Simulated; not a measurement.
# Sn3Mo2: what a guessed cell relaxes into, part 2 of 3

Where does this trial cell of Sn3Mo2 go when cell and atoms are let free?

DFT PBE, scalar-relativistic, plane waves, PAW. Earlier steps stand in the parts before.

## 5. Full relaxation

The end of the coarse run is made exact in the group found at a tolerance of 0.06 Å and reduced to its primitive cell.

Contents of input.yaml:

```yaml
crystal:
  lattice:
    - [5.14917355, 0.0, 0.0]
    - [0.0, 5.14917355, 0.0]
    - [0.0, 0.0, 5.14917355]
  atoms:
    - { symbol: Sn, position: [0.5, 0.0, 0.0] }
    - { symbol: Sn, position: [0.0, 0.5, 0.0] }
    - { symbol: Sn, position: [0.0, 0.0, 0.5] }
    - { symbol: Mo, position: [0.0, 0.0, 0.0], spin: 0.52 }
    - { symbol: Mo, position: [0.5, 0.5, 0.5], spin: 4.56 }
basis:
  ecutwfc: 420
kpoints:
  mp_grid: { grid: [8, 8, 8] }
hamiltonian:
  xc: pbe
scf:
  occupations: { method: gaussian, width: 0.1 }
output:
  forces: true
  stress: true
  eigenvalues: true
  populations: true
  write_density: true
  write_potential: true
  elf: true
  volumetric_format: npy
magnetization:
  spin_polarized: true
relax:
  adjacent_minimum: "off"
  f_tol: 0.01
  max_steps: 80
  cell: { stress_tol: 0.05 }
```

The run is started by

```sh
$ dft run input.yaml --threads 1 --pin off --max-ram 2560MiB --backend cpu --events-out ev --progress --plain --runs-dir out
```

What it wrote:

```text
Warning: RAYON_NUM_THREADS=1 ignored (pool sized by the plan → 1); use --threads N
Engine: dft, x86_64-unknown-linux-gnu
Pseudopotentials: kind: paw
Pseudopotential: Sn, paw, valence charge 14, recommended cutoff 420 eV (normal), Sn.paw
Pseudopotential: Mo, paw, valence charge 14, recommended cutoff 420 eV (normal), Mo.paw
Functional definition: PBE
  parameter kappa = 0.804
  parameter beta = 0.06672455060314922
  exchange = pbe_x(kappa = kappa, mu = beta*pi^2/3)
  correlation = pbe_c(beta = beta)
Crystal: 5 atoms, lattice volume = 136.525 Å³
Basis set: ecut = 420 eV, 2721 PW (Γ), exchange–correlation on 72×72×72 points (8 copies of the dense FFT grid, shifted against one another)
Bands: 46, of which v1, the nominal top of the filled ones, is band 35 counted from 1 (34 counted from 0)
Symmetry: 48 space group operations
Space group: Pm-3m (ITA 221), of the structure as read, at distance tolerance 5.1e-5 Å
Magnetic group: BNS 221.92 (UNI 1594), of the structure as read, at distance tolerance 5.1e-5 Å
k-points: 35 of 512
Non-local potential: Sn, projectors of the file, l = 0: 2, l = 1: 2, l = 2: 2, l = 3: 2
Non-local potential: Mo, projectors of the file, l = 0: 3, l = 1: 2, l = 2: 2, l = 3: 1
PAW form: soft (Blöchl's): semilocal exchange-correlation on the pseudo side does not see the compensation charge
PAW one-centre angular grid: Sn, 590 points (default); XC on 64 Gauss nodes
PAW one-centre angular grid: Mo, 590 points (default); XC on 64 Gauss nodes
Initial density: superposition of atomic densities (chi_scale 0.1, normalization cell)
Starting moments: Σ|m| = 5.08 μB on 2 of 5 sites
Initial wavefunctions: pseudopotential atomic-orbital guess
Functional: x = pbe(κ = 0.804, μ = 0.2195149727645171), c = pbe(β = 0.06672455060314922)
SCF iter   1: F=—  HF=-27980.120660 eV  |F-HF|=—  |Δ(HF+E_count)|=         —  Δρ=1.97e-2 (↑1.97e-2 ↓1.73e-2)  dr2=4.30e0  dr2_m=2.70e-2  M=5.271 μB ∫|m|=5.276 μB  β_m=0.30  ethr=3.10e-3  ⟨swp⟩=7.2  Hψ=13293  notcnv=0  defer=2
Mixer restart at iter 1: flushing history
preconditioner: auto → Kerker (q_TF=auto, 2.441 Å⁻¹)  [metal: Δε(μ)=0.017 eV  Ē_g=16.035 eV  σ=0.100 eV  W_gap=0.09  n_scr=32 (ndim 8)  ℏωp=23.4 eV  f_vac=0.000  D(μ)=3.63/eV (n_scr^D=26)]
spin=Collinear: Kerker preconditioning applied to the charge; magnetization (m = ρ↑ − ρ↓) channel mixes plain (no charge-response kernel on spin).
SCF iter   2: F=—  HF=-27979.708705 eV  |F-HF|=—  |Δ(HF+E_count)|=   4.12e-1  Δρ=1.49e-2 (↑1.49e-2 ↓1.40e-2)  dr2=3.10e0  dr2_m=1.09e-2  M=5.333 μB ∫|m|=5.341 μB  β_m=0.62  ethr=3.10e-3  ⟨swp⟩=1.7  Hψ=3998  notcnv=0  defer=109
SCF iter   3: F=—  HF=-27978.803957 eV  |F-HF|=—  |Δ(HF+E_count)|=   9.05e-1  Δρ=4.48e-3 (↑4.48e-3 ↓2.85e-3)  dr2=1.24e-1  dr2_m=3.65e-3  M=5.374 μB ∫|m|=5.452 μB  β_m=0.71  ethr=3.10e-3  ⟨swp⟩=3.0  Hψ=4794  notcnv=0  defer=257
SCF iter   4: F=—  HF=-27978.906001 eV  |F-HF|=—  |Δ(HF+E_count)|=         —  Δρ=2.56e-3 (↑2.56e-3 ↓2.54e-3)  dr2=5.87e-2  dr2_m=8.89e-4  M=5.365 μB ∫|m|=5.496 μB  β_m=0.71  ethr=1.77e-4  ⟨swp⟩=2.4  Hψ=5196  notcnv=0  defer=260
Mixer restart at iter 4: flushing history
SCF iter   5: F=—  HF=-27978.953832 eV  |F-HF|=—  |Δ(HF+E_count)|=   4.78e-2  Δρ=1.52e-3 (↑1.24e-3 ↓1.52e-3)  dr2=2.04e-2  dr2_m=1.98e-4  M=5.367 μB ∫|m|=5.508 μB  β_m=0.86  ethr=8.39e-5  ⟨swp⟩=2.0  Hψ=4650  notcnv=0  defer=272
SCF iter   6: F=—  HF=-27978.953105 eV  |F-HF|=—  |Δ(HF+E_count)|=   7.26e-4  Δρ=6.15e-4 (↑6.15e-4 ↓3.68e-4)  dr2=1.67e-3  dr2_m=4.18e-5  M=5.384 μB ∫|m|=5.531 μB  β_m=0.93  ethr=2.92e-5  ⟨swp⟩=2.1  Hψ=4312  notcnv=0  defer=272
SCF iter   7: F=—  HF=-27978.956324 eV  |F-HF|=—  |Δ(HF+E_count)|=   3.22e-3  Δρ=2.20e-4 (↑2.20e-4 ↓1.43e-4)  dr2=4.36e-4  dr2_m=7.52e-6  M=5.387 μB ∫|m|=5.534 μB  β_m=0.96  ethr=2.39e-6  ⟨swp⟩=2.0  Hψ=5937  notcnv=0  defer=270
SCF iter   8: F=—  HF=-27978.956449 eV  |F-HF|=—  |Δ(HF+E_count)|=   1.25e-4  Δρ=6.90e-5 (↑6.90e-5 ↓6.29e-5)  dr2=3.52e-5  dr2_m=5.50e-7  M=5.388 μB ∫|m|=5.536 μB  β_m=0.95  ethr=6.23e-7  ⟨swp⟩=2.0  Hψ=4061  notcnv=0  defer=269
SCF iter   9: F=—  HF=-27978.956445 eV  |F-HF|=—  |Δ(HF+E_count)|=   3.56e-6  Δρ=2.29e-5 (↑2.19e-5 ↓2.29e-5)  dr2=3.57e-6  dr2_m=1.24e-7  M=5.390 μB ∫|m|=5.538 μB  β_m=0.96  ethr=5.02e-8  ⟨swp⟩=2.0  Hψ=5160  notcnv=0  defer=269
SCF iter  10: F=—  HF=-27984.191025 eV  |F-HF|=—  |Δ(HF+E_count)|=         —  Δρ=1.05e-1 (↑1.05e-1 ↓1.04e-1)  dr2=8.86e-2  dr2_m=1.37e1  M=-3.122 μB ∫|m|=3.133 μB  β_m=1.00  ethr=5.10e-9  ⟨swp⟩=2.0  Hψ=4884  notcnv=0  defer=269
Mixer restart at iter 10: flushing history
SCF iter  11: F=—  HF=-27978.714664 eV  |F-HF|=—  |Δ(HF+E_count)|=    5.48e0  Δρ=1.46e-2 (↑1.41e-2 ↓1.46e-2)  dr2=1.45e-2  dr2_m=2.52e-1  M=-4.729 μB ∫|m|=4.799 μB  β_m=0.96  ethr=7.14e-5  ⟨swp⟩=3.4  Hψ=8889  notcnv=0  defer=276
SCF iter  12: F=—  HF=-27978.923895 eV  |F-HF|=—  |Δ(HF+E_count)|=   2.09e-1  Δρ=4.59e-3 (↑3.97e-3 ↓4.59e-3)  dr2=1.18e-2  dr2_m=2.16e-2  M=-5.197 μB ∫|m|=5.309 μB  β_m=0.98  ethr=2.07e-5  ⟨swp⟩=2.9  Hψ=6920  notcnv=0  defer=277
SCF iter  13: F=—  HF=-27978.955158 eV  |F-HF|=—  |Δ(HF+E_count)|=   3.13e-2  Δρ=6.21e-4 (↑6.21e-4 ↓6.20e-4)  dr2=2.97e-3  dr2_m=2.10e-4  M=-5.367 μB ∫|m|=5.506 μB  β_m=0.99  ethr=1.68e-5  ⟨swp⟩=2.0  Hψ=5979  notcnv=0  defer=277
SCF iter  14: F=—  HF=-27978.956279 eV  |F-HF|=—  |Δ(HF+E_count)|=   1.12e-3  Δρ=2.85e-4 (↑2.85e-4 ↓2.52e-4)  dr2=2.99e-4  dr2_m=3.02e-5  M=-5.382 μB ∫|m|=5.529 μB  β_m=0.98  ethr=4.24e-6  ⟨swp⟩=2.5  Hψ=5630  notcnv=0  defer=277
SCF iter  15: F=—  HF=-27978.956438 eV  |F-HF|=—  |Δ(HF+E_count)|=   1.59e-4  Δρ=1.02e-4 (↑1.02e-4 ↓9.54e-5)  dr2=8.60e-5  dr2_m=1.44e-7  M=-5.388 μB ∫|m|=5.536 μB  β_m=0.99  ethr=4.28e-7  ⟨swp⟩=2.0  Hψ=5330  notcnv=0  defer=277
SCF iter  16: F=—  HF=-27978.956438 eV  |F-HF|=—  |Δ(HF+E_count)|=   4.97e-7  Δρ=4.57e-5 (↑4.10e-5 ↓4.57e-5)  dr2=1.78e-5  dr2_m=3.21e-7  M=-5.389 μB ∫|m|=5.537 μB  β_m=0.99  ethr=1.23e-7  ⟨swp⟩=2.0  Hψ=5097  notcnv=0  defer=277
SCF iter  17: F=—  HF=-27978.956446 eV  |F-HF|=—  |Δ(HF+E_count)|=   7.92e-6  Δρ=2.04e-5 (↑1.73e-5 ↓2.04e-5)  dr2=5.35e-6  dr2_m=2.42e-8  M=-5.390 μB ∫|m|=5.538 μB  β_m=1.00  ethr=2.54e-8  ⟨swp⟩=2.3  Hψ=4382  notcnv=0  defer=277
SCF iter  18: F=—  HF=-27978.956447 eV  |F-HF|=—  |Δ(HF+E_count)|=         —  Δρ=6.82e-6 (↑6.48e-6 ↓6.82e-6)  dr2=1.85e-7  dr2_m=2.11e-8  M=-5.390 μB ∫|m|=5.538 μB  ethr=7.64e-9  ⟨swp⟩=2.0  Hψ=4003  notcnv=0  defer=277
Mixer restart at iter 18: flushing history
SCF iter  19: F=—  HF=-27978.956447 eV  |F-HF|=—  |Δ(HF+E_count)|=         —  Δρ=7.53e-6 (↑7.53e-6 ↓7.31e-6)  dr2=3.06e-7  dr2_m=1.83e-8  M=5.390 μB ∫|m|=5.538 μB  β_m=1.00  ethr=5.10e-9  ⟨swp⟩=4.3  Hψ=9258  notcnv=0  defer=119
SCF iter  20: F=—  HF=-27978.956447 eV  |F-HF|=—  |Δ(HF+E_count)|=   1.68e-7  Δρ=3.53e-6 (↑2.94e-6 ↓3.53e-6)  dr2=7.76e-8  dr2_m=1.62e-9  M=5.390 μB ∫|m|=5.538 μB  β_m=1.00  ethr=4.37e-10  ⟨swp⟩=2.2  Hψ=5616  notcnv=0  defer=119
iter 21 did not close the SCF: its close was put off until two iterations running show no level that it waits for move by more than its bar (scf_convergence_deferred on its scf_iter line)
SCF iter  21: F=-27978.956447 eV  HF=-27978.956447 eV  |F-HF|=7.09e-9  |Δ(HF+E_count)|=   3.32e-8  Δρ=1.76e-6 (↑1.76e-6 ↓1.70e-6)  dr2=2.00e-8  dr2_m=4.50e-10  M=5.390 μB ∫|m|=5.538 μB  β_m=1.00  ethr=1.11e-10  ⟨swp⟩=12.6  Hψ=21568  notcnv=0
SCF iter  22: F=-27978.956447 eV  HF=-27978.956447 eV  |F-HF|=3.31e-10  |Δ(HF+E_count)|=   1.21e-8  Δρ=5.68e-7 (↑4.91e-7 ↓5.68e-7)  dr2=2.03e-9  dr2_m=3.52e-11  M=5.390 μB ∫|m|=5.538 μB  ethr=2.86e-11  ⟨swp⟩=5.2  Hψ=16655  notcnv=0
SCF 1 converged in 22 iterations: F = -27978.956447 eV  dr2 = 2.03e-9
relax step   1: F+E_penalty+E_count = -27978.95644721 eV  Δ(F+E_penalty+E_count) = +0.000e0 eV  max|allowed force component| = 3.854e-29 eV/Å  Δτ_max = 0.0000 Å  P = +3.627 GPa  Ω = 136.525 Å³  (22 SCF iters, dr2 threshold 1.00e-7 eV, accepted)
[... 18 lines left out ...]
relax step   2: F+E_penalty+E_count = -27979.02570716 eV  Δ(F+E_penalty+E_count) = -6.926e-2 eV  max|allowed force component| = 1.323e-29 eV/Å  Δτ_max = 0.0000 Å  P = -1.228 GPa  Ω = 147.653 Å³  energy of the carried Pulay correction = -3.004e-3 eV  (9 SCF iters, dr2 threshold 5.00e-7 eV, accepted)
[... 14 lines left out ...]
relax step   3: F+E_penalty+E_count = -27979.03909079 eV  Δ(F+E_penalty+E_count) = -1.338e-2 eV  max|allowed force component| = 1.156e-29 eV/Å  Δτ_max = 0.0000 Å  P = -0.108 GPa  Ω = 144.671 Å³  energy of the carried Pulay correction = -2.222e-3 eV  (8 SCF iters, dr2 threshold 5.00e-7 eV, accepted)
[... 15 lines left out ...]
relax step   4: F+E_penalty+E_count = -27979.03925561 eV  Δ(F+E_penalty+E_count) = -1.648e-4 eV  max|allowed force component| = 2.572e-29 eV/Å  Δτ_max = 0.0000 Å  P = +0.004 GPa  Ω = 144.391 Å³  energy of the carried Pulay correction = -2.148e-3 eV  (10 SCF iters, dr2 threshold 2.89e-8 eV, accepted)
[... 25 lines left out ...]
relax step   5: F+E_penalty+E_count = -27979.04129307 eV  Δ(F+E_penalty+E_count) = -2.037e-3 eV  max|allowed force component| = 6.567e-30 eV/Å  Δτ_max = 0.0000 Å  P = -0.002 GPa  Ω = 144.391 Å³  stress off target by 1.68e-3 GPa  SCF on the basis re-selected at this cell (its energy is not comparable with the rows above)  (18 SCF iters)
basis re-selected at this cell: Δ(F+E_penalty+E_count) = -2.037e-3 eV, ΔP = -0.005 GPa vs the last step (what re-selecting the basis moved, of the pressure what is left beyond the Pulay correction that the steps carried, after the strain that the cell walked since its last selection, with what the two solves' SCF thresholds leave and, on support functions, any second-order correction that the steps lacked; it is no measure of the basis error at this ecutwfc). This SCF's stress stands 1.68e-3 GPa from its target on what of the cell is left free (relax.cell.stress_tol is 5.00e-2 GPa) and its largest allowed force component is 6.57e-30 eV/Å (relax.f_tol is 1.00e-2 eV/Å): within both
SCF converged after 18 iterations
Magnetization: 5.5641 μB (37.7821 up, 32.2179 down)
Absolute magnetization: 5.6902 μB (∫|ρ↑−ρ↓|, with the PAW one-centre terms)
Spin contamination: 0.0840 ħ² per cell (⟨S²⟩ above its minimum at these occupations)
Per-site moments (μB) at R_I (Å): [(0.012218632927907693, 1.0820338184263203), (0.012218632927907678, 1.0820338184263203), (0.012218632927907303, 1.0820338184263203), (0.5412509299112602, 1.0820338184263203), (4.3020651479281655, 1.5302269009648493)]
Free energy (F): -27979.041293 eV
Harris-Foulkes:  -27979.041293 eV  (|F-HF|=3.64e-12)
Internal energy: -27979.025577 eV  (E = F + TS)
E sigma→0 (E₀):  -27979.033435 eV
Entropy (-TS):   -0.015716 eV (-3.143 meV/atom)
Fermi energy:    9.799426 eV
--- Per-component energies (eV) ---
  E_band       = -680.182378
  E_kinetic    = 1440.343700
  E_local      = -5798.630754  (includes V_loc(G=0)·N_el)
  E_nonlocal   = 197.706631
  E_hartree    = 2789.547847
  E_xc         = -1509.719445
  E_vxc        = -739.413270  (∫ρ·V_xc dr)
  E_paw        = -18815.760610  (= ΣΔE_a)
  E_vpaw       = -1359.284475  (= ΣTr[D̂ρ^β])
  E_aug_tail   = 0.000087  (compensation charges beyond the density's cutoff)
  E_ewald      = -6282.513034
  E_smearing   = -0.015716  (= −TS)
  E_closure    = -0.000000  (closes the sum)
  Σ components = -27979.041293   (vs F -27979.041293, Δ=0.00e0)
--- Forces (eV/Å), atoms counted from 1 ---
  atom   1  Sn     0.00000000     0.00000000     0.00000000
  atom   2  Sn     0.00000000     0.00000000    -0.00000000
  atom   3  Sn     0.00000000     0.00000000    -0.00000000
  atom   4  Mo     0.00000000    -0.00000000    -0.00000000
  atom   5  Mo     0.00000000    -0.00000000     0.00000000
  max |Σ_I F_I| component: 1.75e-29 eV/Å
--- Stress (GPa, compression-positive) ---
       -0.001683      -0.000000      -0.000000
       -0.000000      -0.001683      -0.000000
       -0.000000      -0.000000      -0.001683
  P = ⅓ Tr σ = -0.0017 GPa (-0.017 kbar)
--- Band table (eV; the first three rows and the last of 70) ---
  k-point 0 ↑: bands = ["-51.7883", "-50.6691", "-26.0251", "-26.0251", "-26.0251", "-24.8755", "-24.8755", "-24.8755", "-11.5227", "-11.5227", "-11.5104", "-11.5104", "-11.5104", "-11.4749", "-11.4580", "-11.4434", "-11.4434", "-11.4282", "-11.4282", "-11.4282", "-11.3267", "-11.3267", "-11.3267", "0.5228", "3.3964", "3.3964", "7.4955", "7.4955", "7.4955", "8.3775", "8.3775", "8.3775", "8.4802", "8.4802", "9.3601", "9.3601", "9.3601", "9.5254", "11.3924", "11.3924", "11.3924", "11.9832", "11.9832", "12.6762", "12.6762", "12.6762"]
[... 3 lines left out ...]
--- Relaxed structure (4 steps of the walk, 4 accepted, 1 SCFs on fresh bases) ---
  F+E_penalty+E_count = -27979.04129307 eV   max|allowed force component| = 6.567e-30 eV/Å   (the final SCF, on the basis selected at the relaxed cell)
  cell:  # Å, volume = 144.3912 Å³
    - [5.246224574188219, -1.9780905470477236e-33, -4.49383653690355e-34]
    - [-2.042288211860631e-33, 5.246224574188219, -8.024708101613482e-36]
    - [-4.49383653690355e-34, -8.024708101613482e-36, 5.246224574188219]
  atoms:
    - { symbol: Sn, position: [0.5, -8.902621864516236e-36, -2.3376687609172576e-36] }
    - { symbol: Sn, position: [3.272736265269133e-36, 0.5, 7.792229203114233e-37] }
    - { symbol: Sn, position: [3.272736265257801e-36, -5.0065072629635456e-36, 0.5] }
    - { symbol: Mo, position: [3.2727362651819704e-36, -7.0519674287805e-36, -1.1688343804657173e-36] }
    - { symbol: Mo, position: [0.5, 0.5, 0.5] }
--- Löwdin populations: 5 sites ---
  site symbol       q [e]    m [muB]
     0     Sn     13.9456     0.0020
     1     Sn     13.9456     0.0020
     2     Sn     13.9456     0.0020
     3     Mo     14.2981     0.7040
     4     Mo     13.6931     4.8244
  spilling = 0.002459 (of n_electrons = 70.000000)
```

Wall time 3.9 min (1 thread of Intel Xeon Platinum 8259CL at 2.50GHz (Skylake/Cascade Lake), shared host); peak memory 0.85 GiB.

Step by step:

```csv
step,E - E(step 1) (eV/cell),largest force component (eV/Å),pressure (GPa),volume (Å³)
1,0.0000,0.0000,3.63,136.53
2,-0.0693,0.0000,-1.23,147.65
3,-0.0826,0.0000,-0.11,144.67
4,-0.0828,0.0000,0.00,144.39
5,-0.0848,0.0000,0.00,144.39
```

Step 1 is the start. Step 5 repeats the geometry before it on a plane-wave basis chosen anew for that cell, so its energy need not be comparable with the rows above.

|  | before | after | change |
| --- | --- | --- | --- |
| a (Å) | 5.149 | 5.246 | +1.9 % |
| b (Å) | 5.149 | 5.246 | +1.9 % |
| c (Å) | 5.149 | 5.246 | +1.9 % |
| volume (Å³/atom) | 27.31 | 28.88 | +5.8 % |
| shortest distance (Å) | 2.575 | 2.623 | +1.9 % |
| space group (0.01 Å) | Pm-3m | Pm-3m | same |

The run keeps the 48 symmetry operations of the start, so it could not have lowered the symmetry.

By site:

```csv
atom,moment in the atom's sphere (μB),Löwdin electrons
Sn1,0.01,13.95
Sn2,0.01,13.95
Sn3,0.01,13.95
Mo4,0.54,14.30
Mo5,4.30,13.69
```

The Löwdin counts miss 0.17 of the 70 electrons, which the atomic orbitals do not span, so they are no charges.

Density in a lattice plane of the grid's cell (edges 5.25 and 5.25 Å, at 1.000 of the third edge), which holds Sn and Mo.

Ten even steps from '0' (0.03 e/Å³) to '9' (15.87 e/Å³):
```
433100000135753100000133
221000000012221000000012
100000000000000000000000
000000000000000000000000
000000000000000000000000
000000000000000000000000
000000000000000000000000
321000000000000000000012
753100000000000000000135
974100000000000000000147
753100000000000000000135
321000000000000000000012
000000000000000000000000
000000000000000000000000
000000000000000000000000
000000000000000000000000
100000000000000000000000
221000000012221000000012
433100000135753100000133
343200000148984100000234
```
Columns run along the first of these edges and rows up along the second, over one cell in 24 and 20 even steps from the bottom left corner. Atoms in the plane (fractional): Sn at (0.50, 1.00), Sn at (0.00, 0.50), Mo at (0.00, 1.00).

ELF in the same plane.

Ten even steps from ' ' (0.00) to '@' (0.72):
```
##%%@@%%++==++**==--..      ..--==**++==++%%@@%%
@@@@@@**==--++**++==::......::==++**++--==**@@@@
####++------++**++==============++**++------++##
====------==++**++==============++**++==------==
++++++++++++++++++==============++++++++++++++++
++++********++====--------------====++********++
--======++++++==--::::......::::--==++++++======
....::========--::..............::--========::..
    ..--======--::....      ....::--======--..  
      ::======--::..          ..::--======::    
    ..--======--::....      ....::--======--..  
....::========--::..............::--========::..
--======++++++==--::::......::::--==++++++======
++++********++====--------------====++********++
++++++++++++++++++==============++++++++++++++++
====------==++**++==============++**++==------==
####++------++**++==============++**++------++##
@@@@@@**==--++**++==::......::==++**++--==**@@@@
##%%@@%%++==++**==--..      ..--==**++==++%%@@%%
--**@@@@**==++++==::          ::==++++==**@@@@**
```
Columns run along the first of these edges and rows up along the second, over one cell in 24 and 20 even steps from the bottom left corner. Atoms in the plane (fractional): Sn at (0.50, 1.00), Sn at (0.00, 0.50), Mo at (0.00, 1.00).

Both are smooth fields of the valence electrons: close to the nuclei they are not physical.

Spin density (up less down) in a lattice plane of the grid's cell (edges 5.25 and 5.25 Å, at 1.000 of the third edge), which holds Sn and Mo.

Values in e/Å³, 12 rows by 12 columns:
```
0.09 0.15 0.05 0.02 0.01 0.00 0.00 0.00 0.01 0.02 0.05 0.15
0.02 0.05 0.03 0.01 0.00 0.00 0.00 0.00 0.00 0.01 0.03 0.05
0.01 0.02 0.01 0.00 0.00 0.00 0.00 0.00 0.00 0.00 0.01 0.02
0.01 0.01 0.00 0.00 0.00 0.00 0.00 0.00 0.00 0.00 0.00 0.01
0.00 0.00 0.00 0.00 0.00 0.00 0.00 0.00 0.00 0.00 0.00 0.00
0.00 0.00 0.00 0.00 0.00 0.00 0.00 0.00 0.00 0.00 0.00 0.00
0.00 0.00 0.00 0.00 0.00 0.00 0.00 0.00 0.00 0.00 0.00 0.00
0.01 0.01 0.00 0.00 0.00 0.00 0.00 0.00 0.00 0.00 0.00 0.01
0.01 0.02 0.01 0.00 0.00 0.00 0.00 0.00 0.00 0.00 0.01 0.02
0.02 0.05 0.03 0.01 0.00 0.00 0.00 0.00 0.00 0.01 0.03 0.05
0.09 0.15 0.05 0.02 0.01 0.00 0.00 0.00 0.01 0.02 0.05 0.15
0.16 0.09 0.02 0.01 0.01 0.00 0.00 0.00 0.01 0.01 0.02 0.09
```
Columns run along the first of these edges and rows up along the second, over one cell in 12 and 12 even steps from the bottom left corner. Atoms in the plane (fractional): Sn at (0.50, 1.00), Sn at (0.00, 0.50), Mo at (0.00, 1.00).

Maxima of ELF outside the ion cores: 0.48 beside Sn, off the lines to its neighbours, 1.4 Å from Sn.

[end of part 2 of 3]
